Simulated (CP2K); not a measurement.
# GFN2-xTB run of Si2N2H7Cl (SMILES N[SiH2][SiH](N)Cl)

What is the vertical electron affinity of Si2N2H7Cl at GFN2-xTB? 

Program for the calculation: CP2K 2026.2.

3 further runs of the same task are left out: 2 that didn't finish, 1 set aside as unsound or not needed.

### Step 1. Starting point

The species is Si2N2H7Cl (12 atoms), meant as a singlet with charge 0. As SMILES, `N[SiH2][SiH](N)Cl`. The shape comes from a force field and isn't a relaxed structure. This is one conformer, not always the lowest.

Bond lengths: N1–Si2 1.711 Å, Si2–Si3 2.342 Å, Si3–N4 1.765 Å, Si3–Cl5 2.066 Å, N1–H6 0.971 Å, N1–H7 1.064 Å, Si2–H8 1.461 Å, Si2–H9 1.513 Å, Si3–H10 1.444 Å, N4–H11 1.093 Å, N4–H12 0.977 Å. Some angles: N1–Si2–Si3 111.3°, Si2–Si3–N4 113.1°, Si2–Si3–Cl5 112.3°, N4–Si3–Cl5 104.6°, N1–Si2–H8 110.0°, N1–Si2–H9 102.8°, Si3–Si2–H8 111.2°, Si3–Si2–H9 112.5°, Si2–N1–H6 111.2°, Si2–N1–H7 105.2°.

### Step 2. Energy and gradient at GFN2-xTB

Contents of run.inp:

```
&GLOBAL
 PROJECT_NAME run
 RUN_TYPE ENERGY_FORCE
 PRINT_LEVEL MEDIUM
&END GLOBAL
&FORCE_EVAL
 METHOD QUICKSTEP
 &DFT
  &QS
   METHOD XTB
   EPS_DEFAULT 1.0E-10
   &XTB
    GFN_TYPE TBLITE
    &TBLITE
     METHOD GFN2
    &END TBLITE
    CHECK_ATOMIC_CHARGES F
   &END XTB
  &END QS
  &POISSON
   PERIODIC NONE
   POISSON_SOLVER ANALYTIC
  &END POISSON
  &SCF
   SCF_GUESS ATOMIC
   EPS_SCF 1.0E-06
   MAX_SCF 150
   ADDED_MOS 4
   &DIAGONALIZATION
    ALGORITHM STANDARD
   &END DIAGONALIZATION
   &MIXING
    METHOD DIRECT_P_MIXING
    ALPHA 0.4
   &END MIXING
   &SMEAR ON
    METHOD FERMI_DIRAC
    ELECTRONIC_TEMPERATURE [K] 300
   &END SMEAR
  &END SCF
  &PRINT
   &MOMENTS
    PERIODIC F
    REFERENCE COM
    MAX_MOMENT 1
   &END MOMENTS
   &MO ON
    ENERGIES T
    OCCUPATION_NUMBERS T
    NDIGITS 6
    &EACH
     QS_SCF 0
    &END EACH
    ADD_LAST NUMERIC
   &END MO
   &HIRSHFELD OFF
   &END HIRSHFELD
  &END PRINT
 &END DFT
 &SUBSYS
  &CELL
   ABC 20.2 20.4 20.3
   PERIODIC NONE
  &END CELL
  &COORD
   SCALED T
   N    0.42542079   0.52448775   0.57125862
   Si   0.46302475   0.54916912   0.49991379
   Si   0.53041089   0.46627206   0.45663793
   N    0.57582178   0.42399755   0.51758374
   Cl   0.60137624   0.50248775   0.39300739
   H    0.45715347   0.52097304   0.60699261
   H    0.39551980   0.56485049   0.58601232
   H    0.41321782   0.57009069   0.45211576
   H    0.50229703   0.60852696   0.52160345
   H    0.49346040   0.41621814   0.42228325
   H    0.53794059   0.39595833   0.54376108
   H    0.60448020   0.39147304   0.49674138
  &END COORD
 &END SUBSYS
 &PRINT
  &FORCES ON
  &END FORCES
 &END PRINT
&END FORCE_EVAL
```

Launch:

```bash
OMP_NUM_THREADS=1 cp2k.psmp run.inp > run.out
```

Output:

```text
CP2K| version string:                                       CP2K version 2026.2
[...]
 GLOBAL| Method name                                                        CP2K
[...]
 GLOBAL| Run type                                                   ENERGY_FORCE
[...]
                             - Atoms:                                         12
[...]
                             - Spherical basis functions:                     42
[...]
 Number of electrons:                                                         32
[...]
  *** SCF run converged in    22 steps ***
[...]
  Fermi energy:                                                -0.23538953677078
[...]
 TB_DIPOLE| Moment [Debye]         -2.31169164      -0.62837415       1.93573528
 TB_DIPOLE| Derivative [a.u.]       0.00000000       0.00000000       0.00000000
[...]
 ENERGY| Total FORCE_EVAL ( QS ) energy [hartree]            -17.467198466273281
 FORCES| Atomic forces [hartree/bohr]
 FORCES|   Atom     x               y               z               |f|
 FORCES|      1 -4.92034703E-02  3.30114651E-02 -4.58514183E-03   5.94286282E-02
 FORCES|      2  2.87987398E-02  8.05526722E-03 -1.55215360E-02   3.36923259E-02
 FORCES|      3  7.13864347E-03  1.33558445E-02  8.88824022E-03   1.75596021E-02
 FORCES|      4 -6.50305557E-02 -1.34382225E-03  2.30896705E-02   6.90210976E-02
 FORCES|      5 -7.29439040E-03 -3.57393727E-03  5.42197665E-03   9.76621675E-03
 FORCES|      6  2.38588871E-02 -1.14229051E-02  3.02125683E-02   4.01563013E-02
 FORCES|      7  9.97210122E-03 -2.98121979E-02 -5.52716720E-03   3.19180126E-02
 FORCES|      8 -2.24425699E-03  1.77391968E-04  1.41660051E-03   2.65987112E-03
 FORCES|      9 -3.16025273E-03 -4.79977725E-03 -9.96127478E-03   1.15000893E-02
 FORCES|     10 -5.46416468E-03 -4.67605644E-03 -1.06461142E-02   1.28476592E-02
 FORCES|     11  3.81713900E-02  2.30028167E-02 -1.46936449E-02   4.69264083E-02
 FORCES|     12  2.44573292E-02 -2.19740892E-02 -8.09417724E-03   3.38605560E-02
 FORCES| Sum     5.89805982E-17 -1.21430643E-16  1.35308431E-16
[...]
```

Run time: 1.3 s. Hardware: 1 thread of AMD EPYC 7R43 (Zen 3), shared host; peak memory 0.18 GiB.

### Step 3. The doublet anion at the same level

Contents of gas.inp:

```
&GLOBAL
   PROJECT_NAME gas
   RUN_TYPE ENERGY_FORCE
   PRINT_LEVEL MEDIUM
&END

&FORCE_EVAL
   METHOD QS
   &DFT
      CHARGE -1
      MULTIPLICITY 2
      UNRESTRICTED_KOHN_SHAM T
      &QS
         METHOD XTB
         EPS_DEFAULT 1.0E-10
         &XTB
            GFN_TYPE TBLITE
            &TBLITE
               METHOD GFN2
            &END
            CHECK_ATOMIC_CHARGES F
         &END
      &END
      &POISSON
         PERIODIC NONE
         POISSON_SOLVER ANALYTIC
      &END
      &SCF
         SCF_GUESS ATOMIC
         EPS_SCF 1.0E-06
         MAX_SCF 150
         ADDED_MOS 4
         &DIAGONALIZATION
            ALGORITHM STANDARD
         &END
         &MIXING
            METHOD DIRECT_P_MIXING
            ALPHA 0.4
         &END
         &SMEAR ON
            METHOD FERMI_DIRAC
            ELECTRONIC_TEMPERATURE [K] 300
         &END
      &END
      &PRINT
         &MOMENTS
            PERIODIC F
            REFERENCE COM
            MAX_MOMENT 1
         &END
         &MO ON
            ENERGIES T
            OCCUPATION_NUMBERS T
            NDIGITS 6
            &EACH
               QS_SCF 0
            &END
            ADD_LAST NUMERIC
         &END
         &HIRSHFELD OFF
         &END
      &END
   &END
   &SUBSYS
      &CELL
         ABC 20.2 20.4 20.3
         PERIODIC NONE
      &END
      &COORD
         SCALED T
         N    0.42542079   0.52448775   0.57125862
         Si   0.46302475   0.54916912   0.49991379
         Si   0.53041089   0.46627206   0.45663793
         N    0.57582178   0.42399755   0.51758374
         Cl   0.60137624   0.50248775   0.39300739
         H    0.45715347   0.52097304   0.60699261
         H    0.39551980   0.56485049   0.58601232
         H    0.41321782   0.57009069   0.45211576
         H    0.50229703   0.60852696   0.52160345
         H    0.49346040   0.41621814   0.42228325
         H    0.53794059   0.39595833   0.54376108
         H    0.60448020   0.39147304   0.49674138
      &END
   &END
   &PRINT
      &FORCES ON
      &END
   &END
&END
```

Launch:

```bash
OMP_NUM_THREADS=1 cp2k.psmp gas.inp > gas.out
```

Output:

```text
CP2K| version string:                                       CP2K version 2026.2
[...]
 GLOBAL| Method name                                                        CP2K
[...]
 GLOBAL| Run type                                                   ENERGY_FORCE
[...]
                             - Atoms:                                         12
[...]
                             - Spherical basis functions:                     42
[...]
 Number of electrons:                                                         17
[...]
  *** SCF run converged in    22 steps ***
[...]
  Fermi energy:                                                -0.00029598402123
[...]
 TB_DIPOLE| Moment [Debye]         -0.19745893      -1.11208698       0.14759024
 TB_DIPOLE| Derivative [a.u.]       0.00000000       0.00000000       0.00000000
[...]
 ENERGY| Total FORCE_EVAL ( QS ) energy [hartree]            -17.571607081801069
 FORCES| Atomic forces [hartree/bohr]
 FORCES|   Atom     x               y               z               |f|
 FORCES|      1 -5.63163838E-02  3.29240716E-02  1.46171611E-02   6.68520080E-02
 FORCES|      2  4.18615971E-02 -3.77636250E-02 -5.72775479E-02   8.03691619E-02
 FORCES|      3 -4.64185617E-02  3.80294611E-02  4.47360485E-02   7.48480916E-02
 FORCES|      4 -5.50082744E-02 -9.26172574E-03  3.40890998E-02   6.53739745E-02
 FORCES|      5  1.93022645E-02  2.32007893E-03 -2.32051551E-02   3.02727502E-02
 FORCES|      6  2.58155476E-02 -9.46187730E-03  3.08339600E-02   4.13122586E-02
 FORCES|      7  9.85768189E-03 -2.60183755E-02 -2.84612143E-03   2.79683779E-02
 FORCES|      8 -2.38670290E-03  6.75427897E-03 -5.83394130E-04   7.18727931E-03
 FORCES|      9 -6.58639006E-04  1.43271891E-02  6.46188142E-03   1.57307999E-02
 FORCES|     10  2.44765701E-03 -1.16312284E-02 -1.98469946E-02   2.31339511E-02
 FORCES|     11  3.91139523E-02  2.30843177E-02 -1.72778630E-02   4.85933282E-02
 FORCES|     12  2.23898613E-02 -2.33025655E-02 -9.70107462E-03   3.37405735E-02
 FORCES| Sum    -2.42861287E-17 -2.08166817E-17  6.59194921E-17
[...]
```

Run time: 1.4 s. Hardware: 1 thread of AMD EPYC 7R43 (Zen 3), shared host; peak memory 0.18 GiB.

### Step 4. Outcome

At GFN2-xTB:

```
                                                    quantity         value
                             singlet Si2N2H7Cl: total energy  -17.46720 Eh
singlet Si2N2H7Cl: dipole moment (from atomic charges alone)        3.08 D
                              singlet Si2N2H7Cl: HOMO energy     -10.07 eV
                              singlet Si2N2H7Cl: LUMO energy      -5.53 eV
                            singlet Si2N2H7Cl: HOMO–LUMO gap       4.54 eV
                 singlet Si2N2H7Cl: largest force on an atom    3.549 eV/Å
                                 doublet anion: total energy  -17.57161 Eh
           doublet anion: HOMO energy (highest over α and β)      -0.16 eV
            doublet anion: LUMO energy (lowest over α and β)       0.15 eV
                     doublet anion: largest force on an atom    4.133 eV/Å
           vertical electron affinity (to the doublet anion)      2.841 eV
```

In words: At fixed nuclei the extra electron is bound by 2.84 eV (66 kcal/mol). The largest force (singlet Si2N2H7Cl) is 3.55 eV/Å: the shape isn't a stationary point for this species at this level. A minimal valence basis can't be trusted even for the sign of an electron affinity. xTB total energies overstate such differences by several eV unless an empirical shift is taken off; none is applied here. The dipole (singlet Si2N2H7Cl) comes from point charges on the atoms alone, without atomic dipoles, so it is partial.
